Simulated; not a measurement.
# Alloy of AlN and SiC (36 of 48 Al sites, 36 of 48 N sites exchanged), 96 atoms

Aim: relax the alloy cell and compare the gap by PBEsol, HSE06 and r²SCAN.

Program: an electronic-structure code, PAW, plane waves. These are calculated values, not measurements.

### Step 1. The starting cell

96 atoms (36 Si, 12 Al, 36 C, 12 N); a = 9.256 Å, b = 10.688 Å, c = 10.063 Å, α = 90.00°, β = 90.00°, γ = 90.00°. All atoms were shaken off their sites by about 0.02 Å along each axis.

Plan of the steps: (2) PBEsol cell relaxation at the single k point (¼, ¼, ¼), on 7 threads of Arm Neoverse-V2; (3) HSE06 single point at the Γ point alone, on 7 threads of Arm Neoverse-V2; (4) r²SCAN single point at the Γ point alone, on 7 threads of Arm Neoverse-V2.

### Step 2. PBEsol relaxation of the cell and the positions

The input, in.yaml:

```yaml
crystal:
  lattice:
    - [9.256400, 0.000000, 0.000000]
    - [0.000000, 10.688371, 0.000000]
    - [0.000000, 0.000000, 10.063119]
  atoms:
    - { symbol: Si, position: [0.169997, 0.081555, 0.252348] }
    - { symbol: Si, position: [0.169725, 0.082696, 0.753032] }
    - { symbol: Si, position: [0.998295, 0.330880, 0.247453] }
    - { symbol: Si, position: [0.496823, 0.082684, 0.247849] }
    - { symbol: Si, position: [0.333103, 0.337250, 0.246130] }
    - { symbol: Si, position: [0.331187, 0.335711, 0.745813] }
    - { symbol: Si, position: [0.165707, 0.578928, 0.246767] }
    - { symbol: Si, position: [0.166219, 0.584308, 0.751201] }
    - { symbol: Si, position: [0.001049, 0.834153, 0.252203] }
    - { symbol: Si, position: [0.998350, 0.831959, 0.750223] }
    - { symbol: Si, position: [0.834547, 0.083601, 0.253171] }
    - { symbol: Si, position: [0.831126, 0.083874, 0.749464] }
    - { symbol: Si, position: [0.663221, 0.332129, 0.751433] }
    - { symbol: Si, position: [0.499601, 0.582572, 0.250927] }
    - { symbol: Si, position: [0.505511, 0.585681, 0.747150] }
    - { symbol: Si, position: [0.335422, 0.833859, 0.249679] }
    - { symbol: Si, position: [0.833490, 0.583158, 0.250777] }
    - { symbol: Si, position: [0.833491, 0.583414, 0.750893] }
    - { symbol: Si, position: [0.664387, 0.830919, 0.748500] }
    - { symbol: Si, position: [0.001522, 0.166017, 0.501611] }
    - { symbol: Si, position: [0.333246, 0.166540, 0.498740] }
    - { symbol: Si, position: [0.335314, 0.168690, 0.999487] }
    - { symbol: Si, position: [0.169827, 0.416940, 0.499424] }
    - { symbol: Si, position: [0.164467, 0.415308, 0.001143] }
    - { symbol: Si, position: [0.996960, 0.664973, 0.999675] }
    - { symbol: Si, position: [0.666392, 0.167032, 0.498907] }
    - { symbol: Si, position: [0.498480, 0.413233, 0.501071] }
    - { symbol: Si, position: [0.501902, 0.419637, 0.001270] }
    - { symbol: Si, position: [0.334912, 0.664334, 0.501633] }
    - { symbol: Si, position: [0.331008, 0.670620, 0.999688] }
    - { symbol: Si, position: [0.167087, 0.914803, 0.000585] }
    - { symbol: Si, position: [0.831089, 0.413681, 0.003596] }
    - { symbol: Si, position: [0.667634, 0.662873, 0.999440] }
    - { symbol: Si, position: [0.500653, 0.915587, 0.000047] }
    - { symbol: Si, position: [0.832195, 0.920176, 0.498653] }
    - { symbol: Si, position: [0.834035, 0.917477, 0.994940] }
    - { symbol: Al, position: [0.000175, 0.334012, 0.753052] }
    - { symbol: Al, position: [0.498134, 0.085875, 0.751318] }
    - { symbol: Al, position: [0.663470, 0.331448, 0.249840] }
    - { symbol: Al, position: [0.335183, 0.831554, 0.751510] }
    - { symbol: Al, position: [0.667016, 0.833796, 0.250903] }
    - { symbol: Al, position: [0.000170, 0.169549, 0.996998] }
    - { symbol: Al, position: [0.999236, 0.668997, 0.502608] }
    - { symbol: Al, position: [0.665383, 0.164971, 0.003115] }
    - { symbol: Al, position: [0.169355, 0.919560, 0.500242] }
    - { symbol: Al, position: [0.828431, 0.418202, 0.501888] }
    - { symbol: Al, position: [0.664358, 0.664773, 0.500636] }
    - { symbol: Al, position: [0.503678, 0.916127, 0.498680] }
    - { symbol: C, position: [0.997387, 0.164698, 0.183597] }
    - { symbol: C, position: [0.004255, 0.166367, 0.692849] }
    - { symbol: C, position: [0.330501, 0.164856, 0.189341] }
    - { symbol: C, position: [0.334749, 0.164618, 0.689188] }
    - { symbol: C, position: [0.167852, 0.414350, 0.691177] }
    - { symbol: C, position: [0.999851, 0.664034, 0.184345] }
    - { symbol: C, position: [0.001407, 0.664841, 0.687525] }
    - { symbol: C, position: [0.666826, 0.169806, 0.687656] }
    - { symbol: C, position: [0.501056, 0.418210, 0.689479] }
    - { symbol: C, position: [0.333195, 0.666641, 0.190941] }
    - { symbol: C, position: [0.334582, 0.665121, 0.687004] }
    - { symbol: C, position: [0.162955, 0.916122, 0.186424] }
    - { symbol: C, position: [0.163372, 0.914929, 0.686421] }
    - { symbol: C, position: [0.833577, 0.414760, 0.190696] }
    - { symbol: C, position: [0.832187, 0.418057, 0.689071] }
    - { symbol: C, position: [0.665465, 0.665470, 0.187621] }
    - { symbol: C, position: [0.666059, 0.668927, 0.687758] }
    - { symbol: C, position: [0.506084, 0.915065, 0.191920] }
    - { symbol: C, position: [0.501436, 0.913874, 0.686863] }
    - { symbol: C, position: [0.834667, 0.914202, 0.186610] }
    - { symbol: C, position: [0.162915, 0.082403, 0.437989] }
    - { symbol: C, position: [0.999569, 0.334643, 0.437950] }
    - { symbol: C, position: [0.498057, 0.081863, 0.440808] }
    - { symbol: C, position: [0.499621, 0.080066, 0.935541] }
    - { symbol: C, position: [0.335057, 0.334635, 0.438150] }
    - { symbol: C, position: [0.170570, 0.584920, 0.437233] }
    - { symbol: C, position: [0.166217, 0.583383, 0.937821] }
    - { symbol: C, position: [0.999583, 0.834392, 0.436647] }
    - { symbol: C, position: [0.832138, 0.082652, 0.436700] }
    - { symbol: C, position: [0.836995, 0.083175, 0.939831] }
    - { symbol: C, position: [0.669483, 0.333169, 0.939725] }
    - { symbol: C, position: [0.337370, 0.836928, 0.438387] }
    - { symbol: C, position: [0.331329, 0.833439, 0.938925] }
    - { symbol: C, position: [0.833462, 0.582285, 0.937914] }
    - { symbol: C, position: [0.667249, 0.833448, 0.436461] }
    - { symbol: C, position: [0.664870, 0.833396, 0.938539] }
    - { symbol: N, position: [0.170023, 0.412247, 0.184924] }
    - { symbol: N, position: [0.664917, 0.162944, 0.184702] }
    - { symbol: N, position: [0.498589, 0.417408, 0.186680] }
    - { symbol: N, position: [0.832971, 0.915194, 0.687782] }
    - { symbol: N, position: [0.165240, 0.084743, 0.938074] }
    - { symbol: N, position: [0.999633, 0.332100, 0.942448] }
    - { symbol: N, position: [0.328363, 0.333776, 0.937495] }
    - { symbol: N, position: [0.999253, 0.835847, 0.936140] }
    - { symbol: N, position: [0.666865, 0.333322, 0.436286] }
    - { symbol: N, position: [0.498123, 0.584255, 0.439479] }
    - { symbol: N, position: [0.502392, 0.585971, 0.939316] }
    - { symbol: N, position: [0.833853, 0.582209, 0.434967] }
  symmetry: { detect: false }
kpoints:
  mp_grid: { grid: [1, 1, 1], shift: [0.25, 0.25, 0.25] }
hamiltonian:
  xc: pbesol
scf:
  occupations: { method: fermi_dirac, width: 0.01 }
relax:
  f_tol: 0.03
  max_steps: 80
  escape_saddle: false
  adjacent_minimum: "off"
  cell: { fix: [alpha, beta, gamma] }
output:
  forces: true
  eigenvalues: true
  populations: true
```

Only the run's report was kept, not its log:

```csv
item,value
plane waves,19585
k points,1
bands,288
electrons,384
SCF iterations of the last step,5
free energy (eV),-42129.1980
E at zero smearing (eV),-42129.1980
Fermi energy (eV),10.716
largest force (eV/Å),0.016 on atom 29
pressure (GPa),0.04
```

Wall time 70 s (7 threads of Arm Neoverse-V2, shared host); peak memory 2 GiB.

Step by step (solves on a freshly chosen basis count as rows, and their energies jump a little):

```csv
accepted step,energy change (eV),largest force component (eV/Å),SCF cycles,pressure (GPa)
1,0.000,4.037,8,1.99
2,-6.350,2.096,6,0.22
3,-8.404,0.422,7,-1.15
4,-8.529,0.135,6,0.04
5,-8.537,0.016,6,0.02
6,-8.553,0.016,5,0.04
```

Largest shifts, less the median shift:

```csv
atom,shift (Å),dx,dy,dz
C80,0.195,-0.014,-0.184,-0.064
N94,0.166,-0.001,-0.147,-0.078
C78,0.159,-0.016,-0.110,-0.114
C71,0.155,0.013,0.143,-0.058
C64,0.153,-0.028,-0.150,-0.007
C61,0.152,-0.037,0.042,0.141
C66,0.150,-0.125,0.063,-0.052
C52,0.130,-0.096,0.086,-0.014
```

|  | before | after | change |
| --- | --- | --- | --- |
| a (Å) | 9.256 | 9.274 | +0.19 % |
| b (Å) | 10.688 | 10.724 | +0.33 % |
| c (Å) | 10.063 | 10.080 | +0.16 % |
| volume (Å³/atom) | 10.371 | 10.442 | +0.69 % |

Bond lengths by pair after relaxation (within a distance cut, which drops stretched bonds):

```csv
pair,count,mean (Å),spread (Å),least,most
Al–C,36,1.969,0.042,1.881,2.067
Al–N,12,1.960,0.049,1.886,2.048
C–Si,108,1.864,0.041,1.759,1.969
N–Si,36,1.891,0.061,1.769,2.020
```

At the single k point (¼, ¼, ¼) the filled levels end at 9.724 eV and the empty ones begin at 11.708 eV, a spacing of 1.98 eV.

### Step 3. Single point with HSE06

The input, in.yaml:

```yaml
crystal:
  lattice:
    - [9.274176, 0.000000, 0.000000]
    - [0.000000, 10.723694, 0.000000]
    - [0.000000, 0.000000, 10.079517]
  atoms:
    - { symbol: Si, position: [0.164775, 0.083696, 0.253665] }
    - { symbol: Si, position: [0.166044, 0.081669, 0.744384] }
    - { symbol: Si, position: [0.999026, 0.328827, 0.255293] }
    - { symbol: Si, position: [0.499427, 0.081834, 0.251716] }
    - { symbol: Si, position: [0.329096, 0.332354, 0.250851] }
    - { symbol: Si, position: [0.329637, 0.334296, 0.740795] }
    - { symbol: Si, position: [0.166294, 0.586451, 0.252227] }
    - { symbol: Si, position: [0.166326, 0.584550, 0.745437] }
    - { symbol: Si, position: [0.998953, 0.838987, 0.253635] }
    - { symbol: Si, position: [0.001268, 0.834462, 0.745565] }
    - { symbol: Si, position: [0.835153, 0.081358, 0.252088] }
    - { symbol: Si, position: [0.832905, 0.082168, 0.746332] }
    - { symbol: Si, position: [0.671121, 0.334803, 0.750813] }
    - { symbol: Si, position: [0.497842, 0.582227, 0.250914] }
    - { symbol: Si, position: [0.500306, 0.583121, 0.743979] }
    - { symbol: Si, position: [0.334225, 0.834015, 0.251089] }
    - { symbol: Si, position: [0.833818, 0.581578, 0.250999] }
    - { symbol: Si, position: [0.832575, 0.584035, 0.752658] }
    - { symbol: Si, position: [0.661681, 0.832492, 0.748165] }
    - { symbol: Si, position: [0.004514, 0.165178, 0.500790] }
    - { symbol: Si, position: [0.332899, 0.168110, 0.499208] }
    - { symbol: Si, position: [0.335153, 0.160625, 0.000353] }
    - { symbol: Si, position: [0.166665, 0.416589, 0.501387] }
    - { symbol: Si, position: [0.162899, 0.419442, 0.998834] }
    - { symbol: Si, position: [0.000583, 0.668434, 0.001388] }
    - { symbol: Si, position: [0.664285, 0.168090, 0.501755] }
    - { symbol: Si, position: [0.499000, 0.413782, 0.500265] }
    - { symbol: Si, position: [0.500154, 0.417017, 0.999172] }
    - { symbol: Si, position: [0.330019, 0.664145, 0.497222] }
    - { symbol: Si, position: [0.331227, 0.667887, 0.001955] }
    - { symbol: Si, position: [0.171297, 0.915496, 0.998745] }
    - { symbol: Si, position: [0.836272, 0.420667, 0.003716] }
    - { symbol: Si, position: [0.668628, 0.665851, 0.003056] }
    - { symbol: Si, position: [0.496654, 0.918340, 0.001530] }
    - { symbol: Si, position: [0.831615, 0.915508, 0.494283] }
    - { symbol: Si, position: [0.831230, 0.918035, 0.000611] }
    - { symbol: Al, position: [0.996821, 0.332851, 0.746320] }
    - { symbol: Al, position: [0.501090, 0.083838, 0.748923] }
    - { symbol: Al, position: [0.668035, 0.328838, 0.249350] }
    - { symbol: Al, position: [0.338025, 0.832639, 0.746759] }
    - { symbol: Al, position: [0.666976, 0.834219, 0.252346] }
    - { symbol: Al, position: [0.998481, 0.163789, 0.997909] }
    - { symbol: Al, position: [0.996490, 0.668958, 0.496155] }
    - { symbol: Al, position: [0.666839, 0.161567, 0.000011] }
    - { symbol: Al, position: [0.169919, 0.914277, 0.501676] }
    - { symbol: Al, position: [0.833472, 0.417606, 0.501346] }
    - { symbol: Al, position: [0.670042, 0.668257, 0.498374] }
    - { symbol: Al, position: [0.502230, 0.915905, 0.500388] }
    - { symbol: C, position: [0.000059, 0.168379, 0.192341] }
    - { symbol: C, position: [0.999362, 0.157972, 0.688969] }
    - { symbol: C, position: [0.330608, 0.172677, 0.184514] }
    - { symbol: C, position: [0.324512, 0.172807, 0.687434] }
    - { symbol: C, position: [0.170530, 0.420791, 0.688961] }
    - { symbol: C, position: [0.000928, 0.668457, 0.187859] }
    - { symbol: C, position: [0.997206, 0.668964, 0.696919] }
    - { symbol: C, position: [0.675986, 0.173496, 0.685265] }
    - { symbol: C, position: [0.501015, 0.414969, 0.689783] }
    - { symbol: C, position: [0.334595, 0.660558, 0.187172] }
    - { symbol: C, position: [0.335190, 0.656465, 0.683486] }
    - { symbol: C, position: [0.166050, 0.918479, 0.184184] }
    - { symbol: C, position: [0.159508, 0.919011, 0.700078] }
    - { symbol: C, position: [0.843825, 0.417335, 0.188675] }
    - { symbol: C, position: [0.826364, 0.423813, 0.695415] }
    - { symbol: C, position: [0.662587, 0.651665, 0.186635] }
    - { symbol: C, position: [0.666705, 0.664571, 0.698060] }
    - { symbol: C, position: [0.492716, 0.921142, 0.186472] }
    - { symbol: C, position: [0.509757, 0.915506, 0.692430] }
    - { symbol: C, position: [0.841212, 0.921321, 0.181592] }
    - { symbol: C, position: [0.170890, 0.089280, 0.436322] }
    - { symbol: C, position: [0.007789, 0.330822, 0.437629] }
    - { symbol: C, position: [0.499589, 0.095411, 0.434687] }
    - { symbol: C, position: [0.490879, 0.082359, 0.944608] }
    - { symbol: C, position: [0.335124, 0.337270, 0.434700] }
    - { symbol: C, position: [0.171432, 0.575839, 0.433333] }
    - { symbol: C, position: [0.168121, 0.582240, 0.939112] }
    - { symbol: C, position: [0.993690, 0.839770, 0.434511] }
    - { symbol: C, position: [0.831934, 0.087949, 0.439999] }
    - { symbol: C, position: [0.835456, 0.073096, 0.928230] }
    - { symbol: C, position: [0.666009, 0.342636, 0.943196] }
    - { symbol: C, position: [0.336063, 0.820002, 0.431679] }
    - { symbol: C, position: [0.332423, 0.828411, 0.946022] }
    - { symbol: C, position: [0.835730, 0.585639, 0.942103] }
    - { symbol: C, position: [0.675140, 0.835364, 0.441881] }
    - { symbol: C, position: [0.667405, 0.829337, 0.939441] }
    - { symbol: N, position: [0.169689, 0.416542, 0.183009] }
    - { symbol: N, position: [0.667607, 0.159191, 0.195415] }
    - { symbol: N, position: [0.486340, 0.417466, 0.182713] }
    - { symbol: N, position: [0.834226, 0.913287, 0.690470] }
    - { symbol: N, position: [0.174146, 0.082476, 0.935559] }
    - { symbol: N, position: [0.004955, 0.340997, 0.946868] }
    - { symbol: N, position: [0.329470, 0.336329, 0.941165] }
    - { symbol: N, position: [0.000879, 0.833402, 0.937961] }
    - { symbol: N, position: [0.656275, 0.334816, 0.439639] }
    - { symbol: N, position: [0.498186, 0.570758, 0.431441] }
    - { symbol: N, position: [0.493973, 0.579060, 0.939907] }
    - { symbol: N, position: [0.830620, 0.578888, 0.426835] }
kpoints:
  mp_grid: { grid: [1, 1, 1] }
hamiltonian:
  xc: hse06
scf:
  occupations: { method: fermi_dirac, width: 0.01 }
output:
  forces: true
  eigenvalues: true
  populations: true
  eigenstates: { kpoints: [[0, 0, 0]], e_range: [-6.0, 6.0], localisation: true }
```

From the report of the run (the log itself wasn't saved):

```csv
item,value
plane waves,19585
k points,1
bands,288
electrons,384
SCF iterations,17
outer exchange loops,2
free energy (eV),-43037.2307
E at zero smearing (eV),-43037.2307
Fermi energy (eV),10.680
largest force (eV/Å),0.256 on atom 71
```

It took 3.3 min on 7 threads of Arm Neoverse-V2, shared host; peak memory 5.4 GiB.

Spacing of the frontier levels at the Γ point alone: 2.60 eV (9.382 to 11.978 eV).

Frontier states and how far they spread:

```csv
level (eV),spin,filling,atoms sharing it,main element,its share,largest atom
-0.49,both,2.00,27.9,C,0.73,C67 (0.12)
-0.40,both,2.00,15.9,C,0.72,C67 (0.20)
0.00,both,2.00,9.1,C,0.75,C83 (0.24)
2.60,both,0.00,40.1,Si,0.53,–
2.67,both,0.00,78.7,Si,0.50,–
2.74,both,0.00,62.9,Si,0.51,–
3.05,both,0.00,38.1,Si,0.51,–
3.16,both,0.00,50.8,Si,0.49,–
```

On these atoms HSE06 leaves forces up to 0.26 eV/Å (on C71), as they were relaxed at another level of theory (and may have been on other k points).

### Step 4. r²SCAN on the same atoms

Edit in.yaml of step 3 so:

```diff
@@ -105,3 +105,3 @@
 hamiltonian:
-  xc: hse06
+  xc: r2scan
 scf:
```

Only the run's report was kept, not its log:

```csv
item,value
plane waves,25431
k points,1
bands,288
electrons,384
SCF iterations,9
free energy (eV),-43209.7576
E at zero smearing (eV),-43209.7576
Fermi energy (eV),10.912
largest force (eV/Å),0.327 on atom 35
```

Run time: 25 s. Hardware: 7 threads of Arm Neoverse-V2, shared host; peak memory 3.6 GiB.

Top filled level 9.921 eV, lowest empty level 11.904 eV: 1.98 eV apart at the Γ point alone.

The states next to the gap (eigenstates.tsv), from the top filled level:

```csv
level (eV),spin,filling,atoms sharing it,main element,its share,largest atom
-0.52,both,2.00,27.0,C,0.73,C67 (0.12)
-0.42,both,2.00,14.9,C,0.72,C67 (0.21)
0.00,both,2.00,8.8,C,0.75,C83 (0.25)
1.98,both,0.00,33.5,Si,0.54,–
2.10,both,0.00,77.9,Si,0.51,–
2.15,both,0.00,71.0,Si,0.50,–
2.41,both,0.00,35.6,Si,0.52,–
2.54,both,0.00,49.2,Si,0.49,–
```

On these atoms r²SCAN leaves forces up to 0.33 eV/Å (on Si35), as they were relaxed at another level of theory (and may have been on other k points).

### Step 5. Outcome

| level | time | k points | top filled to lowest empty (eV) |
| --- | --- | --- | --- |
| PBEsol, relaxation | 70 s (7 CPU threads) | (¼, ¼, ¼) | 1.98 |
| HSE06 | 3.3 min (7 CPU threads) | Γ | 2.60 |
| r²SCAN | 25 s (7 CPU threads) | Γ | 1.98 |

| quantity | value |
| --- | --- |
| relaxation | 6 recorded steps, 8.55 eV gained |
| largest shift | 0.20 Å (C80) |
| relaxed cell | a = 9.274 Å, b = 10.724 Å, c = 10.080 Å, α = 90.00°, β = 90.00°, γ = 90.00° |
| mean bonds | Al–C 1.969, Al–N 1.960, C–Si 1.864, N–Si 1.891 Å |

**Reading.** Relaxation gains 8.55 eV, with shifts up to 0.20 Å (C80), while the volume changes by +0.7 %. The mean lengths of the listed bonds run from C–Si 1.86 Å to Al–C 1.97 Å. At the same k points, r²SCAN gives a spacing 0.61 eV smaller than the 2.60 eV of HSE06. Rows on different k points differ by sampling as well as by level. Exact exchange costs time: HSE06 ran about 7.9 times as long as r²SCAN on the same kind of device. With one k point the spacing samples only the states that fold onto it, so it can exceed the gap over the zone.
